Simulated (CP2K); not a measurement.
# CH2FI (SMILES FCI) at 3 levels

Aim: a comparison of 3 runs (HF/3-21G, PM3, PM6) of CH2FI. 

The calculation is run with CP2K 2026.2.

2 further runs of the same task are left out: 2 that didn't finish.

## Step 1: The structure to begin with

The species is CH2FI (5 atoms), meant as a singlet with charge 0. SMILES: `FCI`. One bond was lengthened or shortened from a relaxed shape.

Bond lengths: F1–C2 1.556 Å, C2–I3 2.142 Å, C2–H4 1.088 Å, C2–H5 1.088 Å. Angles: F1–C2–I3 111.0°, F1–C2–H4 109.9°, F1–C2–H5 109.9°, I3–C2–H4 106.6°, I3–C2–H5 106.6°, H4–C2–H5 112.7°.

## Step 2: The energy at HF/3-21G (run 1)

The input, run.inp:

```
&GLOBAL
  PROJECT_NAME run
  RUN_TYPE ENERGY
  PRINT_LEVEL MEDIUM
&END

&FORCE_EVAL
  METHOD Quickstep
  &DFT
    BASIS_SET_FILE_NAME ./3_21g.basis
    POTENTIAL_FILE_NAME POTENTIAL
    &QS
      METHOD GAPW
      EPS_DEFAULT 1.0E-10
    &END
    ! plane-wave cutoff in Ry
    &MGRID
      CUTOFF 280
      REL_CUTOFF 50
      NGRIDS 4
    &END
    &POISSON
      PERIODIC NONE
      POISSON_SOLVER MULTIPOLE
    &END
    &SCF
      SCF_GUESS ATOMIC
      EPS_SCF 1.0E-07
      MAX_SCF 100
      ADDED_MOS 3
      &DIAGONALIZATION
        ALGORITHM STANDARD
      &END
      &MIXING
        METHOD DIRECT_P_MIXING
        ALPHA 0.4
      &END
    &END
    ! functional
    &XC
      &XC_FUNCTIONAL NONE
      &END
      &HF
        FRACTION 1
        &SCREENING
          EPS_SCHWARZ 1.0E-10
        &END
        &MEMORY
          MAX_MEMORY 1050
        &END
      &END
    &END
    &PRINT
      &MOMENTS
        PERIODIC F
        REFERENCE COM
        MAX_MOMENT 1
      &END
      &MO ON
        ENERGIES T
        OCCUPATION_NUMBERS T
        NDIGITS 6
        &EACH
          QS_SCF 0
        &END
        ADD_LAST NUMERIC
      &END
      &LOWDIN ON
      &END
      &HIRSHFELD OFF
      &END
    &END
  &END
  &SUBSYS
    ! vacuum box
    &CELL
      ABC 10 8.9 9
      PERIODIC NONE
    &END
    &COORD
      F      6.491996     5.423340     4.128655
      C      5.300904     4.474560     4.449400
      I      3.508004     5.136560     3.481800
      H      5.508404     3.476661     4.068800
      H      5.097604     4.482460     5.518200
    &END
    &KIND F
      BASIS_SET 3-21G
      POTENTIAL ALL
      LEBEDEV_GRID 194
      RADIAL_GRID 100
    &END
    &KIND C
      BASIS_SET 3-21G
      POTENTIAL ALL
      LEBEDEV_GRID 194
      RADIAL_GRID 100
    &END
    &KIND I
      BASIS_SET 3-21G
      POTENTIAL ALL
      LEBEDEV_GRID 194
      RADIAL_GRID 100
    &END
    &KIND H
      BASIS_SET 3-21G
      POTENTIAL ALL
      LEBEDEV_GRID 194
      RADIAL_GRID 100
    &END
  &END
&END
```

Command:

```bash
$ OMP_NUM_THREADS=1 cp2k.psmp -i run.inp -o run.out
```

Output:

```text
CP2K| version string:                                       CP2K version 2026.2
[...]
 GLOBAL| Method name                                                        CP2K
[...]
 GLOBAL| Run type                                                         ENERGY
[...]
 DFT| Spin restricted Kohn-Sham (RKS) calculation                            RKS
 DFT| Multiplicity                                                             1
[...]
 DFT| Charge                                                                   0
[...]
 QS| Method:                                                                GAPW
[...]
 QS| Density cutoff [a.u.]:                                                140.0
[...]
 QS| Relative density cutoff [a.u.]:                                        25.0
[...]
                             - Atoms:                                          5
[...]
                             - Spherical basis functions:                     53
[...]
 Number of electrons:                                                         70
[...]
     1 P_Mix/Diag. 0.40E+00    2.5     0.52062090     -7025.0592055880 -7.03E+03
[...]
    18 DIIS/Diag.  0.64E-07    0.3     0.00000002     -7024.9834716640  3.64E-12
  *** SCF run converged in    18 steps ***
[...]
  Overlap energy of the core charge distribution:               0.00000185131039
  Self energy of the core charge distribution:              -1721.30562440723611
  Core Hamiltonian energy:                                  -6014.96024135708012
  Hartree energy:                                             394.26474121316022
  Exchange-correlation energy:                                  0.00000000000000
  Hartree-Fock Exchange energy:                              -189.65179287552661
[...]
 ENERGY| Total FORCE_EVAL ( QS ) energy [hartree]          -7024.983471664006174
[...]
```

Wall time 9.6 s (1 thread of AMD EPYC 7R13 (Zen 3), shared host); peak memory 0.51 GiB.

## Step 3: A single-point energy at PM3 (run 2)

The input, molecule.inp:

```
&GLOBAL
    PROJECT molecule
    RUN_TYPE ENERGY
    PRINT_LEVEL MEDIUM
&END
&FORCE_EVAL
    METHOD QUICKSTEP
    &DFT
        CHARGE 0
        MULTIPLICITY 1
        &QS
            METHOD PM3
            EPS_DEFAULT 1.0E-10
            &SE
                &COULOMB
                    CUTOFF [angstrom] 50
                    RC_RANGE [angstrom] 0
                &END
                &EXCHANGE
                    CUTOFF [angstrom] 50
                    RC_RANGE [angstrom] 0
                &END
            &END
        &END
        # isolated system
        &POISSON
            PERIODIC NONE
            POISSON_SOLVER ANALYTIC
        &END
        # self-consistent field
        &SCF
            SCF_GUESS ATOMIC
            EPS_SCF 1.0E-07
            MAX_SCF 100
            ADDED_MOS 4
            &DIAGONALIZATION
                ALGORITHM STANDARD
            &END
            &MIXING
                METHOD DIRECT_P_MIXING
                ALPHA 0.4
            &END
        &END
        &PRINT
            &MOMENTS
                PERIODIC F
                REFERENCE COM
                MAX_MOMENT 1
            &END
            &MO ON
                ENERGIES T
                OCCUPATION_NUMBERS T
                NDIGITS 6
                &EACH
                    QS_SCF 0
                &END
                ADD_LAST NUMERIC
            &END
            &HIRSHFELD OFF
            &END
        &END
    &END
    # atoms, cell and kinds
    &SUBSYS
        &CELL
            ABC [angstrom] 19 17.9 18
            PERIODIC NONE
        &END
        &COORD
            F      1.351692     0.834679    -0.217345
            C      0.160600    -0.114100     0.103400
            I     -1.632300     0.547900    -0.864200
            H      0.368100    -1.112000    -0.277200
            H     -0.042700    -0.106200     1.172200
        &END
        &TOPOLOGY
            &CENTER_COORDINATES
            &END
        &END
    &END
&END
```

Command:

```bash
$ OMP_NUM_THREADS=1 cp2k.psmp -i molecule.inp > molecule.out 2>&1
```

Output:

```text
CP2K| version string:                                       CP2K version 2026.2
[...]
 GLOBAL| Method name                                                        CP2K
[...]
 GLOBAL| Run type                                                         ENERGY
[...]
                             - Atoms:                                          5
[...]
                             - Spherical basis functions:                     14
[...]
 Number of electrons:                                                         20
[...]
     1 P_Mix/Diag. 0.40E+00    0.0     0.68732965       -29.8317883625 -2.98E+01
[...]
    19 DIIS/Diag.  0.47E-07    0.0     0.00000006       -32.2390179922 -3.55E-14
  *** SCF run converged in    19 steps ***
  Core-core repulsion energy [eV]:                            823.34244810538621
  Core Hamiltonian energy [eV]:                             -1488.86002146587452
  Two-electron integral energy [eV]:                         -423.50144076995724
  Electronic energy [eV]:                                   -1700.61074185085295
  Total energy [eV]:                                         -877.26829374546685
  Atomic reference energy [eV]:                               877.06468757087146
  Heat of formation [kcal/mol]:                                -4.69527030013312
[...]
 SE_DIPOLE| Moment [Debye]          0.29887618       1.65087152      -1.06084761
 SE_DIPOLE| Derivative [a.u.]       0.00000000       0.00000000       0.00000000
 ENERGY| Total FORCE_EVAL ( QS ) energy [hartree]            -32.239017992247327
[...]
```

Run time: 1.1 s. Hardware: 1 thread of AMD EPYC 7R13 (Zen 3), shared host; peak memory 0.19 GiB.

## Step 4: A single-point energy at PM6 (run 3)

The input, qs.inp:

```
&FORCE_EVAL
  METHOD Quickstep
  &DFT
    CHARGE 0
    MULTIPLICITY 1
    &QS
      METHOD PM6
      EPS_DEFAULT 1.0E-10
      &SE
        &COULOMB
          CUTOFF [angstrom] 50
          RC_RANGE [angstrom] 0
        &END COULOMB
        &EXCHANGE
          CUTOFF [angstrom] 50
          RC_RANGE [angstrom] 0
        &END EXCHANGE
      &END SE
    &END QS
    &POISSON
      PERIODIC NONE
      POISSON_SOLVER ANALYTIC
    &END POISSON
    # self-consistent field
    &SCF
      SCF_GUESS ATOMIC
      EPS_SCF 1.0E-07
      MAX_SCF 150
      ADDED_MOS 8
      &DIAGONALIZATION
        ALGORITHM STANDARD
      &END DIAGONALIZATION
      &MIXING
        METHOD DIRECT_P_MIXING
        ALPHA 0.4
      &END MIXING
    &END SCF
    &PRINT
      &MOMENTS
        PERIODIC F
        REFERENCE COM
        MAX_MOMENT 1
      &END MOMENTS
      &MO ON
        ENERGIES T
        OCCUPATION_NUMBERS T
        NDIGITS 6
        &EACH
          QS_SCF 0
        &END EACH
        ADD_LAST NUMERIC
      &END MO
      &HIRSHFELD OFF
      &END HIRSHFELD
    &END PRINT
  &END DFT
  # structure
  &SUBSYS
    # vacuum box
    &CELL
      ABC [angstrom] 13 11.9 12
      PERIODIC NONE
    &END CELL
    &COORD
      F      7.991996     6.923340     5.628655
      C      6.800904     5.974560     5.949400
      I      5.008004     6.636560     4.981800
      H      7.008404     4.976660     5.568800
      H      6.597604     5.982460     7.018200
    &END COORD
  &END SUBSYS
&END FORCE_EVAL
&GLOBAL
  PROJECT qs
  RUN_TYPE ENERGY
  PRINT_LEVEL MEDIUM
&END GLOBAL
```

Command:

```bash
$ OMP_NUM_THREADS=1 cp2k.psmp -i qs.inp > qs.out 2>&1
```

Output:

```text
CP2K| version string:                                       CP2K version 2026.2
[...]
 GLOBAL| Method name                                                        CP2K
[...]
 GLOBAL| Run type                                                         ENERGY
[...]
                             - Atoms:                                          5
[...]
                             - Spherical basis functions:                     19
[...]
 Number of electrons:                                                         20
[...]
     1 P_Mix/Diag. 0.40E+00    0.0     0.73270048       -29.2831550694 -2.93E+01
[...]
    24 DIIS/Diag.  0.71E-07    0.0     0.00000009       -31.9214752119 -1.17E-13
  *** SCF run converged in    24 steps ***
  Core-core repulsion energy [eV]:                            817.58519485544991
  Core Hamiltonian energy [eV]:                             -1431.22063586607624
  Two-electron integral energy [eV]:                         -509.98414849637339
  Electronic energy [eV]:                                   -1686.21271011426279
  Total energy [eV]:                                         -868.62751525881299
  Atomic reference energy [eV]:                               867.83668857087139
  Heat of formation [kcal/mol]:                               -18.23689810892490
[...]
 SE_DIPOLE| Moment [Debye]          0.68385753       1.41164773      -0.78573904
 SE_DIPOLE| Derivative [a.u.]       0.00000000       0.00000000       0.00000000
 ENERGY| Total FORCE_EVAL ( QS ) energy [hartree]            -31.921475211909385
[...]
```

Run time: 1.2 s. Hardware: 1 thread of AMD EPYC 7R13 (Zen 3), shared host; peak memory 0.18 GiB.

## Step 5: The series

```
run     level  scheme            cell   energy (Eh)  dipole moment (D)  HOMO energy (eV)  LUMO energy (eV)  wall time
  1  HF/3-21G    GAPW    (10, 8.9, 9)  -7024.983472               2.58            -10.25              2.57      9.6 s
  2       PM3       –  (19, 17.9, 18)    -32.239018               1.98             -9.78             -1.44      1.1 s
  3       PM6       –  (13, 11.9, 12)    -31.921475               1.75            -10.23             -1.40      1.2 s
```

## Step 6: Results

| quantity | value |
| --- | --- |
| run 3: total energy | -31.92148 Eh |
| run 3: dipole moment | 1.75 D |
| run 3: HOMO energy | -10.23 eV |
| run 3: LUMO energy | -1.40 eV |
| run 3: HOMO–LUMO gap | 8.83 eV |
| run 3: heat of formation | -18.2 kcal/mol |

In words: The dipole moment (its size) runs from 1.75 D (PM6) to 2.58 D (HF/3-21G). The two ends differ in method and basis and Hamiltonian. The HOMO–LUMO gap runs from 8.34 eV (PM3) to 12.82 eV (HF/3-21G). In run 1 relativity is left out where basis or elements ask for it. Force-field and semi-empirical energies have zeros of their own, so their totals don't compare. All runs together took 12 s, the longest 9.6 s.
